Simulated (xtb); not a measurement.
**Sn2H4O2 (cyclo-(H2SnO)2) at GFN0-xTB**

Aim: the vertical singlet–triplet gap of Sn2H4O2 (cyclo-(H2SnO)2) at GFN0-xTB, from 2 runs. 

Program for the calculation: xtb 6.7.1.

9 further runs of the same task are left out: 9 set aside as unsound or not needed.

**1. The system as given**

Sn2H4O2: 8 atoms, total charge 0, spin state singlet. The shape comes from GFN2-xTB, which is rough for such elements, and wasn't checked as a minimum.

Some angles: Sn1–O4–Sn5 96.2°, O4–Sn1–Sn5 41.9°, O4–Sn1–O8 83.8°, Sn5–Sn1–O8 41.9°, Sn1–Sn5–O4 41.9°, Sn1–Sn5–O8 41.9°, O4–Sn5–O8 83.8°, Sn1–O8–Sn5 96.2°, H2–Sn1–O4 112.3°, H2–Sn1–Sn5 120.6°.

**2. Energy and gradient at GFN0-xTB**

xcontrol

```
$chrg 0
$spin 0
$end
```

start.xyz

```xyz
8
cyclo-(H2SnO)2
Sn    -0.44057     0.52905    -1.30934
H     -0.02561     2.07292    -1.78399
H     -1.36540    -0.40615    -2.33465
O      1.10513    -0.47198    -0.56348
Sn     0.43992    -0.52869     1.30975
H      1.36614     0.40592     2.33444
H      0.02612    -2.07329     1.78318
O     -1.10573     0.47222     0.56410
```

Run with:

```
xtb start.xyz --gfn 0 --grad -I xcontrol --parallel 1 > out.txt 2> xtb.err
```

Output:

```text
* xtb version 6.7.1
   ID    Z sym.   atoms
    1   50 Sn     1, 5
    2    1 H      2, 3, 6, 7
    3    8 O      4, 8

           -------------------------------------------------
          |                Calculation Setup                |
           -------------------------------------------------

          program call               : xtb start.xyz --gfn 0 --grad -I xcontrol --parallel 1
          coordinate file            : start.xyz
          omp threads                :                     1

           -------------------------------------------------
          |                 G F N 0 - x T B                 |
           -------------------------------------------------

      * Hamiltonian:
        H0-scaling (s, p, d)           2.000000    2.486800    2.270000
        zeta-weighting                 1.000000
      * Dispersion:
        s8                             2.850000
        a1                             0.800000
        a2                             4.600000
        s9                             0.000000
      * Repulsion:
        kExp                           1.500000
        rExp                           1.000000
      * Coulomb:
        alpha                          0.000000
        third order                    atomic
        anisotropic                    false
      * Polar bond correction:
        rad-shift                      0.053700
        strength                      -0.012900
        en-exp                         3.484700
        en-scale                       0.509700

          ...................................................
          :                      SETUP                      :
          :.................................................:
          :  # basis functions                  36          :
          :  # atomic orbitals                  34          :
          :  # shells                           18          :
          :  # electrons                        24          :
          :  electronic temp.          300.0000000     K    :
          :  accuracy                    1.0000000          :
          :  -> integral cutoff          0.2500000E+02      :
          :  -> integral neglect         0.1000000E-07      :
          ...................................................
  Checking positiv definite overlap ...  done.

         #    Occupation            Energy/Eh            Energy/eV
      -------------------------------------------------------------
         1        2.0000           -0.8415496             -22.8997
       ...           ...                  ...                  ...
         6        2.0000           -0.5163384             -14.0503
         7        2.0000           -0.4848479             -13.1934
         8        2.0000           -0.4778090             -13.0018
         9        2.0000           -0.4689856             -12.7617
        10        2.0000           -0.4363295             -11.8731
        11        2.0000           -0.4343047             -11.8180
        12        2.0000           -0.4283582             -11.6562 (HOMO)
        13                         -0.2396715              -6.5218 (LUMO)
        14                         -0.2062717              -5.6129
        15                         -0.2029068              -5.5214
        16                         -0.1958483              -5.3293
        17                         -0.1578600              -4.2956
       ...                                ...                  ...
        34                          1.6088706              43.7796
      -------------------------------------------------------------
                  HL-Gap            0.1886867 Eh            5.1344 eV
             Fermi-level            0.0000000 Eh            0.0000 eV

 EHT (total)                   0 d,  0 h,  0 min,  0.005 sec
 EHT setup                      ...        0 min,  0.000 sec (  1.765%)
 Coordination number            ...        0 min,  0.000 sec (  0.827%)
 EEQ model density              ...        0 min,  0.000 sec (  1.359%)
 D4 Dispersion                  ...        0 min,  0.000 sec (  2.851%)
 Integral evaluation            ...        0 min,  0.001 sec ( 31.276%)
 Cholesky factorization         ...        0 min,  0.000 sec (  1.100%)
 Zeroth order Hamiltonian       ...        0 min,  0.000 sec ( 10.878%)
 Gradient calculation           ...        0 min,  0.002 sec ( 47.248%)

         :::::::::::::::::::::::::::::::::::::::::::::::::::::
         ::                     SUMMARY                     ::
         :::::::::::::::::::::::::::::::::::::::::::::::::::::
         :: total energy             -13.427280037227 Eh    ::
         :: gradient norm              0.009846891468 Eh/a0 ::
         :: HOMO-LUMO gap              5.134426922129 eV    ::
         ::.................................................::
         :: H0 energy                -13.368204038095 Eh    ::
         :: repulsion energy           0.036685662000 Eh    ::
         :: electrostat energy        -0.093737374695 Eh    ::
         :: -> Gsolv                   0.000000000000 Eh    ::
         ::    -> Gsasa                0.000000000000 Eh    ::
         ::    -> Gshift               0.000000000000 Eh    ::
         :: dispersion energy         -0.002024286437 Eh    ::
         :: short-range corr.          0.000000000000 Eh    ::
         :: add. restraining           0.000000000000 Eh    ::
         :: total charge              -0.000000000000 e     ::
         :::::::::::::::::::::::::::::::::::::::::::::::::::::

           -------------------------------------------------
          |                Property Printout                |
           -------------------------------------------------

    * Orbital Energies and Occupations

         #    Occupation            Energy/Eh            Energy/eV
      -------------------------------------------------------------
         1        2.0000           -0.8415496             -22.8997
         2        2.0000           -0.7910638             -21.5259
         3        2.0000           -0.6567112             -17.8700
         4        2.0000           -0.6180733             -16.8186
         5        2.0000           -0.5297307             -14.4147
         6        2.0000           -0.5163384             -14.0503
         7        2.0000           -0.4848479             -13.1934
         8        2.0000           -0.4778090             -13.0018
         9        2.0000           -0.4689856             -12.7617
        10        2.0000           -0.4363295             -11.8731
        11        2.0000           -0.4343047             -11.8180
        12        2.0000           -0.4283582             -11.6562 (HOMO)
        13                         -0.2396715              -6.5218 (LUMO)
        14                         -0.2062717              -5.6129
        15                         -0.2029068              -5.5214
        16                         -0.1958483              -5.3293
        17                         -0.1578600              -4.2956
        18                         -0.1495244              -4.0688
        19                         -0.1114844              -3.0336
        20                         -0.1083791              -2.9491
        21                         -0.1043357              -2.8391
        22                         -0.0708063              -1.9267
        23                         -0.0529401              -1.4406
       ...                                ...                  ...
        34                          1.6088706              43.7796
      -------------------------------------------------------------
                  HL-Gap            0.1886867 Eh            5.1344 eV
             Fermi-level            0.0000000 Eh            0.0000 eV

     #   Z          covCN         q      C6AA      α(0)
     1  50 Sn       4.285     0.647   301.240    31.636
     2   1 H        0.933    -0.066     4.494     3.314
     3   1 H        0.933    -0.066     4.493     3.314
     4   8 O        1.538    -0.516    23.165     6.505
     5  50 Sn       4.285     0.647   301.237    31.636
     6   1 H        0.933    -0.066     4.493     3.314
     7   1 H        0.933    -0.066     4.493     3.314
     8   8 O        1.538    -0.516    23.166     6.505

 Mol. C6AA /au·bohr⁶  :       2754.626691
 Mol. C8AA /au·bohr⁸  :     211483.619208
 Mol. α(0) /au        :         89.539016

Wiberg/Mayer (AO) data.
largest (>0.10) Wiberg bond orders for each atom

 ---------------------------------------------------------------------------
     #   Z sym  total        # sym  WBO       # sym  WBO       # sym  WBO
 ---------------------------------------------------------------------------
     1  50 Sn   3.011 --     4 O    0.783     8 O    0.780     3 H    0.735
                             2 H    0.735
     2   1 H    0.996 --     1 Sn   0.735
     3   1 H    0.996 --     1 Sn   0.735
     4   8 O    2.114 --     1 Sn   0.783     5 Sn   0.780     8 O    0.225
     5  50 Sn   3.011 --     8 O    0.783     4 O    0.780     7 H    0.735
                             6 H    0.735
     6   1 H    0.996 --     5 Sn   0.735
     7   1 H    0.996 --     5 Sn   0.735
     8   8 O    2.115 --     5 Sn   0.783     1 Sn   0.780     4 O    0.225
 ---------------------------------------------------------------------------

Topologies differ in total number of bonds
Writing topology from bond orders to xtbtopo.mol

 dipole moment from electron density (au)
     X       Y       Z
  -0.0024   0.0015   0.0008  total (Debye):    0.007

           -------------------------------------------------
          | TOTAL ENERGY              -13.427280037227 Eh   |
          | GRADIENT NORM               0.009846891468 Eh/α |
          | HOMO-LUMO GAP               5.134426922129 eV   |
           -------------------------------------------------

------------------------------------------------------------------------
------------------------------------------------------------------------
 total:
 * wall-time:     0 d,  0 h,  0 min,  0.024 sec
 *  cpu-time:     0 d,  0 h,  0 min,  0.024 sec
 * ratio c/w:     0.999 speedup
 SCF:
 * wall-time:     0 d,  0 h,  0 min,  0.005 sec
 *  cpu-time:     0 d,  0 h,  0 min,  0.005 sec
 * ratio c/w:     1.000 speedup
```

Standard error:

```text
normal termination of xtb
```

It took 0.059 s on 1 thread of Intel Xeon Platinum 8259CL at 2.50GHz (Skylake/Cascade Lake), shared host.

[end of part 1 of 2]
